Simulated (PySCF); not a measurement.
**methyl ethanesulfonate (C₃H₈O₃S): runs on many settings**

Which settings matter for methyl ethanesulfonate (C₃H₈O₃S) (`CCS(=O)(=O)OC`)?

Programs: PySCF 2.14.0, with density-fitted response routines of our own. Each step states its level of theory. These are calculated values for one molecule in the gas phase, unless marked as measured. Atoms are numbered from 0 throughout.

## (1) The starting structure

15 atoms, charge 0, multiplicity 1; geometry from: GFN2-xTB.

Bonds of the start (Å): C0–C1 1.51, C1–S2 1.81, S2–O3 1.43, S2–O4 1.42, S2–O5 1.61, O5–C6 1.41, C0–H7 1.09, C0–H8 1.09, C0–H9 1.09, C1–H10 1.09, C1–H11 1.09, C6–H12 1.09, C6–H13 1.09, C6–H14 1.09.

## (2) Nuclear shieldings: PBE0/pcSseg-1

Job settings and geometry (Å):

```
{"job": {"kind": "nmr", "xc": "PBE0", "basis": "pcSseg-1"}, "charge": 0, "multiplicity": 1}
C     -1.773523     0.761765     0.333722
C     -1.087228    -0.580852     0.376005
S      0.095036    -0.644127    -0.994130
O      0.818223    -1.879665    -0.936021
O     -0.560443    -0.278846    -2.203658
O      1.102169     0.565831    -0.637772
C      2.170482     0.283219     0.240534
H     -1.050812     1.556570     0.500544
H     -2.210854     0.903327    -0.651248
H     -2.557045     0.829529     1.085916
H     -1.771444    -1.407256     0.210128
H     -0.516193    -0.750646     1.283202
H      3.029085     0.870748    -0.083871
H      2.406758    -0.781761     0.190833
H      1.901376     0.560153     1.263903
```

Method: GIAO PBE0/pcSseg-1 NMR shielding, non-relativistic, gas phase.

Run with:

```bash
$ OMP_NUM_THREADS=1 python probes_run.py task.json out
```

This one command runs all jobs of the session in turn.

What it wrote:

```text
coarse grid: 13104 points
cycle   1  E = -742.0307010158  dE =  1.676e+00  |g| = 1.181e+00  |ddm| = 3.586e+00
cycle   2  E = -741.5355466703  dE =  4.952e-01  |g| = 2.045e+00  |ddm| = 2.336e+00
cycle   3  E = -742.2690749946  dE = -7.335e-01  |g| = 2.157e-01  |ddm| = 1.636e+00
cycle   4  E = -742.2773745687  dE = -8.300e-03  |g| = 9.034e-02  |ddm| = 2.154e-01
cycle   5  E = -742.2786818103  dE = -1.307e-03  |g| = 2.635e-02  |ddm| = 6.480e-02
cycle   6  E = -742.2788242229  dE = -1.424e-04  |g| = 5.150e-03  |ddm| = 2.196e-02
cycle   7  E = -742.2788296599  dE = -5.437e-06  |g| = 1.303e-03  |ddm| = 4.978e-03
final grid: 121976 points
cycle   8  E = -742.3539907641  dE = -2.430e-05  |g| = 1.303e-02  |ddm| = 2.541e-02
cycle   9  E = -742.3539574323  dE =  3.333e-05  |g| = 1.833e-02  |ddm| = 2.294e-02
cycle  10  E = -742.3540239762  dE = -6.654e-05  |g| = 1.962e-03  |ddm| = 1.405e-02
cycle  11  E = -742.3540246735  dE = -6.973e-07  |g| = 2.800e-04  |ddm| = 1.535e-03
cycle  12  E = -742.3540246838  dE = -1.037e-08  |g| = 1.671e-04  |ddm| = 2.996e-04
cycle  13  E = -742.3540246887  dE = -4.866e-09  |g| = 3.024e-05  |ddm| = 1.309e-04
cycle  14  E = -742.3540246889  dE = -1.705e-10  |g| = 9.089e-06  |ddm| = 2.696e-05
converged SCF energy = -742.3540246889

GIAO shielding tensors (ppm)
atom      isotropic    diamagn.    paramagn.     s11        s22        s33       span
  0 C      176.728     249.674     -72.946    166.649    175.441    188.096     21.447
  1 C      135.321     256.897    -121.576    105.685    126.001    174.277     68.592
  2 S      178.670    1052.831    -874.161     35.251    151.821    348.937    313.685
  3 O      121.823     400.387    -278.564     79.162    118.009    168.299     89.137
  4 O      123.240     399.461    -276.221     75.752    134.278    159.691     83.939
  5 O      182.332     404.385    -222.054     69.145    156.594    321.256    252.110
  6 C      132.428     246.388    -113.961    102.507    108.089    186.687     84.180
  7 H       30.380      31.729      -1.349     25.348     30.390     35.400     10.052
  8 H       29.993      30.258      -0.264     25.147     29.474     35.359     10.211
  9 H       30.523      28.749       1.775     25.986     27.213     38.371     12.384
 10 H       28.952      30.830      -1.878     24.853     28.297     33.707      8.854
 11 H       29.016      33.697      -4.681     25.576     28.978     32.494      6.918
 12 H       27.688      28.100      -0.412     23.343     25.237     34.485     11.142
 13 H       27.153      29.817      -2.664     23.113     26.712     31.635      8.522
 14 H       28.338      30.897      -2.559     23.665     26.554     34.793     11.128
```

It took 20 s on 1 thread of Intel Xeon Platinum 8488C, shared host; peak memory 0.75 GiB.

Shifts follow as δ = σ(reference) − σ, with reference shieldings (ppm) from runs at the same level and on the same kind of geometry: 1H TMS 31.72, 13C TMS 186.9, 17O H2O 336.1, 33S CS2 504. The references are single molecules in the gas phase, so shifts against H2O, NH3, PH3, H3PO4 or CFCl3 are not on the usual liquid scales and can be off by tens of ppm. Atoms listed in one row are averaged.

```tsv
atoms	environment	σ (ppm)	δ (ppm)	δ scaled to CDCl3
C6	methyl carbon bonded to O	132.4	54.5	51.3
C1	sp3 CH2 bonded to S	135.3	51.6	44.0
C0	methyl carbon	176.7	10.2	8.0
H12, H13, H14	hydrogen on a methyl carbon bonded to O	27.73	3.99	3.87
H10, H11	hydrogen on an sp3 CH2 bonded to S	28.98	2.73	2.68
H7, H8, H9	hydrogen on a methyl carbon	30.30	1.42	1.44
S2	sulfonyl sulfur	179	325	–
O3, O4	S=O oxygen	122.5	213.5	–
O5	oxygen bonded to C, S	182.3	153.7	–
```

The scaled column applies a straight-line fit of computed shieldings to shifts measured in CDCl3, with any fitted terms for Cl, Br or S neighbours (root-mean-square error 0.16 ppm for H, 1.9 ppm for C).

Charges from the same density, by scheme (e):

```tsv
atoms	Mulliken	IAO	Hirshfeld	ESP fit
C0	-0.30	-0.43	-0.12	-0.10
C1	-0.37	-0.46	-0.07	-0.16
S2	1.15	2.15	0.56	1.05
O3, O4	-0.51	-0.87	-0.30	-0.51
O5	-0.54	-0.59	-0.13	-0.34
C6	-0.05	-0.22	-0.04	-0.06
```

Mayer bond orders: C0–C1 1.02, C1–S2 0.91, S2–O3 1.75, S2–O4 1.81, S2–O5 0.90, O5–C6 0.86.

## (3) TDDFT and polarisability: PBE0/def2-SVPD

The job, as its differences from that of step 2:

```diff
@@ -1,2 +1,2 @@
-{"job": {"kind": "nmr", "xc": "PBE0", "basis": "pcSseg-1"}, "charge": 0, "multiplicity": 1}
+{"job": {"kind": "uv", "xc": "PBE0", "basis": "def2-SVPD", "nstates": 6, "ntriplets": 2}, "charge": 0, "multiplicity": 1}
 C     -1.773523     0.761765     0.333722
```

With the program's defaults for keys left out, this is: TDDFT PBE0/def2-SVPD, vertical, gas phase, core orbitals frozen in the response.

What it wrote:

```text
coarse grid: 13104 points
cycle   1  E = -741.7226241859  dE =  1.612e+00  |g| = 1.113e+00  |ddm| = 5.141e+00
cycle   2  E = -741.2283555831  dE =  4.943e-01  |g| = 1.976e+00  |ddm| = 3.128e+00
cycle   3  E = -741.9488188240  dE = -7.205e-01  |g| = 2.051e-01  |ddm| = 2.103e+00
cycle   4  E = -741.9565621155  dE = -7.743e-03  |g| = 8.680e-02  |ddm| = 2.959e-01
cycle   5  E = -741.9578497047  dE = -1.288e-03  |g| = 2.608e-02  |ddm| = 9.028e-02
cycle   6  E = -741.9579984460  dE = -1.487e-04  |g| = 4.261e-03  |ddm| = 3.361e-02
cycle   7  E = -741.9580023915  dE = -3.946e-06  |g| = 9.655e-04  |ddm| = 7.041e-03
final grid: 121976 points
cycle   8  E = -742.0585909946  dE = -3.131e-05  |g| = 1.169e-02  |ddm| = 8.875e-02
cycle   9  E = -742.0585629026  dE =  2.809e-05  |g| = 1.642e-02  |ddm| = 3.121e-02
cycle  10  E = -742.0586204442  dE = -5.754e-05  |g| = 1.791e-03  |ddm| = 1.836e-02
cycle  11  E = -742.0586210714  dE = -6.272e-07  |g| = 2.567e-04  |ddm| = 2.237e-03
cycle  12  E = -742.0586210806  dE = -9.280e-09  |g| = 1.501e-04  |ddm| = 4.409e-04
cycle  13  E = -742.0586210848  dE = -4.158e-09  |g| = 3.379e-05  |ddm| = 1.647e-04
cycle  14  E = -742.0586210850  dE = -2.349e-10  |g| = 7.358e-06  |ddm| = 4.965e-05
converged SCF energy = -742.0586210850

Static polarisability (au): isotropic 66.731, principal 60.303 66.248 73.643

Singlet excitations
state   eV       nm        f      main configurations
  1   8.1850    151.5   0.01008   H->L 0.89
  2   8.2634    150.0   0.01266   H-1->L 0.87
  3   8.4868    146.1   0.00761   H-2->L 0.86
  4   8.6140    143.9   0.01709   H->L+1 0.68, H->L+4 0.11
  5   8.6777    142.9   0.01054   H-1->L+1 0.61, H-3->L 0.12
  6   8.7761    141.3   0.00491   H-3->L 0.59, H-2->L+1 0.14, H-1->L+1 0.11

Triplet excitations (Tamm-Dancoff, eV): 7.8812 8.0509
```

Run time: 35 s. Hardware: 1 thread of Intel Xeon Platinum 8488C, shared host; peak memory 0.89 GiB.

The orbitals next to the gap, with their largest atomic shares:

```tsv
orbital	eV	atoms
HOMO−3	-9.60	O4 44 %, O3 34 %, S2 9 %
HOMO−2	-9.43	O5 51 %, C6 14 %, O4 11 %
HOMO−1	-9.10	O4 32 %, O3 29 %, O5 12 %
HOMO	-9.01	O3 44 %, O4 23 %, S2 9 %
LUMO	0.26	S2 18 %, C0 12 %, C6 11 %
LUMO+1	0.77	S2 22 %, C6 12 %, H12 11 %
LUMO+2	1.11	S2 41 %, H10 9 %, H7 9 %
```

With each of the 6 states as a Gaussian band of 0.4 eV half-width at 1/e, the curve within the window shown has maxima at 146 nm (ε 2,000) L/(mol cm). Beyond the last state computed it falls off for lack of states. The curve at chosen wavelengths:

nm, ε (L/mol/cm) and a bar:
```
      137        500 ######
      138        692 #########
      139        910 #############
      140       1142 ################
      141       1371 ####################
      142       1582 #######################
      143       1758 ##########################
      144       1890 ############################
      145       1971 ##############################
      146       2001 ##############################
      147       1982 ##############################
      148       1921 #############################
      149       1824 ###########################
      151       1551 #######################
      152       1390 ####################
      153       1221 ##################
      154       1051 ###############
      155        886 ############
      156        731 ##########
      157        590 ########
      158        466 ######
      159        359 ####
      160        271 ###
      161        200 ##
      162        145 #
      163        102
```

Further results of this job:

```tsv
property	computed
dipole moment (D)	4.58
polarisability (Å³)	9.89
HOMO–LUMO gap (eV)	9.27
−ε(HOMO) (eV)	9.01
```

## (4) Shielding tensors: PW91/pcSseg-1

The job, as its differences from that of step 3:

```diff
@@ -1,2 +1,2 @@
-{"job": {"kind": "uv", "xc": "PBE0", "basis": "def2-SVPD", "nstates": 6, "ntriplets": 2}, "charge": 0, "multiplicity": 1}
+{"job": {"kind": "nmr", "xc": "PW91", "basis": "pcSseg-1", "pop": false, "scf": {"guess": "sap", "aux": "def2-qzvpp-jkfit"}}, "charge": 0, "multiplicity": 1}
 C     -1.773523     0.761765     0.333722
```

Level: GIAO PW91/pcSseg-1 NMR shielding, non-relativistic, gas phase.

What it wrote:

```text
final grid: 121976 points
cycle   1  E = -730.5926220743  dE =  9.291e+00  |g| = 5.964e+00  |ddm| = 2.137e+01
cycle   2  E = -677.9134312551  dE =  5.268e+01  |g| = 1.333e+01  |ddm| = 2.363e+01
cycle   3  E = -739.4862348441  dE = -6.157e+01  |g| = 3.959e+00  |ddm| = 1.056e+01
cycle   4  E = -740.3684926824  dE = -8.823e-01  |g| = 3.255e+00  |ddm| = 7.095e+00
cycle   5  E = -742.5660674728  dE = -2.198e+00  |g| = 9.757e-01  |ddm| = 6.794e+00
cycle   6  E = -742.2308150237  dE =  3.353e-01  |g| = 1.669e+00  |ddm| = 1.855e+00
cycle   7  E = -742.7453666748  dE = -5.146e-01  |g| = 2.412e-01  |ddm| = 1.346e+00
cycle   8  E = -742.7513437294  dE = -5.977e-03  |g| = 1.707e-01  |ddm| = 2.936e-01
cycle   9  E = -742.7562267884  dE = -4.883e-03  |g| = 3.505e-02  |ddm| = 1.212e-01
cycle  10  E = -742.7564555542  dE = -2.288e-04  |g| = 1.223e-02  |ddm| = 3.341e-02
cycle  11  E = -742.7564831275  dE = -2.757e-05  |g| = 2.468e-03  |ddm| = 1.069e-02
cycle  12  E = -742.7564841016  dE = -9.741e-07  |g| = 1.051e-03  |ddm| = 2.791e-03
cycle  13  E = -742.7564843175  dE = -2.159e-07  |g| = 2.610e-04  |ddm| = 9.025e-04
cycle  14  E = -742.7564843343  dE = -1.677e-08  |g| = 4.188e-05  |ddm| = 2.548e-04
cycle  15  E = -742.7564843346  dE = -3.579e-10  |g| = 9.281e-06  |ddm| = 3.392e-05
converged SCF energy = -742.7564843346

GIAO shielding tensors (ppm)
atom      isotropic    diamagn.    paramagn.     s11        s22        s33       span
  0 C      170.631     249.180     -78.549    159.933    168.440    183.519     23.586
  1 C      127.759     257.026    -129.267     96.846    118.707    167.725     70.879
  2 S      167.329    1053.779    -886.450     13.739    137.772    350.478    336.739
  3 O      107.139     400.935    -293.796     66.178     97.478    157.761     91.582
  4 O      107.973     400.117    -292.144     56.796    122.823    144.298     87.502
  5 O      167.569     404.445    -236.875     51.763    144.224    306.721    254.957
  6 C      125.603     246.314    -120.711     94.034    100.378    182.398     88.364
  7 H       30.350      31.969      -1.619     25.618     30.423     35.008      9.391
  8 H       29.975      30.398      -0.423     25.453     29.527     34.945      9.492
  9 H       30.483      28.701       1.782     26.205     27.392     37.853     11.648
 10 H       28.854      30.878      -2.024     24.919     28.472     33.172      8.253
 11 H       28.833      33.936      -5.103     25.556     29.017     31.926      6.370
 12 H       27.626      28.163      -0.537     23.430     25.307     34.141     10.711
 13 H       27.046      30.006      -2.960     23.331     26.337     31.470      8.139
 14 H       28.213      31.091      -2.878     23.665     26.402     34.573     10.908
```

Wall time 27 s (1 thread of Intel Xeon Platinum 8488C, shared host).

This run: σ C6 125.6, C1 127.8, C0 170.6, S2 167, H12 27.63, H10 28.84 ppm (means over like atoms).

## (5) NMR shieldings: HSE06/pcSseg-1

The job, as its differences from that of step 4:

```diff
@@ -1,2 +1,2 @@
-{"job": {"kind": "nmr", "xc": "PW91", "basis": "pcSseg-1", "pop": false, "scf": {"guess": "sap", "aux": "def2-qzvpp-jkfit"}}, "charge": 0, "multiplicity": 1}
+{"job": {"kind": "nmr", "xc": "HSE06", "basis": "pcSseg-1", "pop": false, "scf": {"conv": 1e-11}}, "charge": 0, "multiplicity": 1}
 C     -1.773523     0.761765     0.333722
```

With the program's defaults for keys left out, this is: GIAO HSE06/pcSseg-1 NMR shielding, non-relativistic, gas phase.

What it wrote:

```text
final grid: 121976 points
cycle   1  E = -742.1461689796  dE =  1.647e+00  |g| = 1.201e+00  |ddm| = 3.596e+00
cycle   2  E = -741.5368679210  dE =  6.093e-01  |g| = 2.189e+00  |ddm| = 2.516e+00
cycle   3  E = -742.3867356327  dE = -8.499e-01  |g| = 2.561e-01  |ddm| = 1.852e+00
cycle   4  E = -742.3987785099  dE = -1.204e-02  |g| = 1.063e-01  |ddm| = 2.664e-01
cycle   5  E = -742.4005759076  dE = -1.797e-03  |g| = 3.375e-02  |ddm| = 8.028e-02
cycle   6  E = -742.4008117497  dE = -2.358e-04  |g| = 6.725e-03  |ddm| = 2.896e-02
cycle   7  E = -742.4008206610  dE = -8.911e-06  |g| = 1.891e-03  |ddm| = 6.796e-03
cycle   8  E = -742.4008213416  dE = -6.805e-07  |g| = 5.886e-04  |ddm| = 2.100e-03
cycle   9  E = -742.4008213788  dE = -3.725e-08  |g| = 3.733e-04  |ddm| = 6.571e-04
cycle  10  E = -742.4008214044  dE = -2.562e-08  |g| = 4.055e-05  |ddm| = 2.888e-04
cycle  11  E = -742.4008214048  dE = -3.206e-10  |g| = 1.083e-05  |ddm| = 3.983e-05
cycle  12  E = -742.4008214048  dE = -2.024e-11  |g| = 4.189e-06  |ddm| = 1.021e-05
cycle  13  E = -742.4008214048  dE = -4.320e-12  |g| = 2.158e-06  |ddm| = 3.934e-06
converged SCF energy = -742.4008214048

GIAO shielding tensors (ppm)
atom      isotropic    diamagn.    paramagn.     s11        s22        s33       span
  0 C      176.005     249.618     -73.613    165.881    174.699    187.435     21.553
  1 C      134.358     256.913    -122.555    104.525    125.036    173.514     68.988
  2 S      173.937    1052.842    -878.905     30.032    146.927    344.852    314.821
  3 O      120.497     400.469    -279.972     77.765    116.280    167.447     89.682
  4 O      121.871     399.546    -277.674     73.886    133.303    158.425     84.539
  5 O      180.754     404.484    -223.731     67.103    154.680    320.478    253.375
  6 C      131.635     246.354    -114.719    101.657    107.239    186.009     84.352
  7 H       30.382      31.771      -1.389     25.369     30.399     35.377     10.008
  8 H       29.995      30.278      -0.282     25.171     29.485     35.331     10.160
  9 H       30.525      28.746       1.779     26.008     27.228     38.339     12.331
 10 H       28.951      30.830      -1.879     24.867     28.315     33.670      8.803
 11 H       29.014      33.736      -4.722     25.589     28.991     32.462      6.874
 12 H       27.693      28.102      -0.410     23.358     25.250     34.470     11.111
 13 H       27.154      29.839      -2.685     23.132     26.702     31.628      8.496
 14 H       28.342      30.925      -2.583     23.677     26.561     34.789     11.112
```

It took 36 s on 1 thread of Intel Xeon Platinum 8488C, shared host; peak memory 0.91 GiB.

Key values: σ C6 131.6, C1 134.4, C0 176.0, S2 174, H12 27.73, H10 28.98 ppm (means over like atoms).

[end of part 1 of 2]
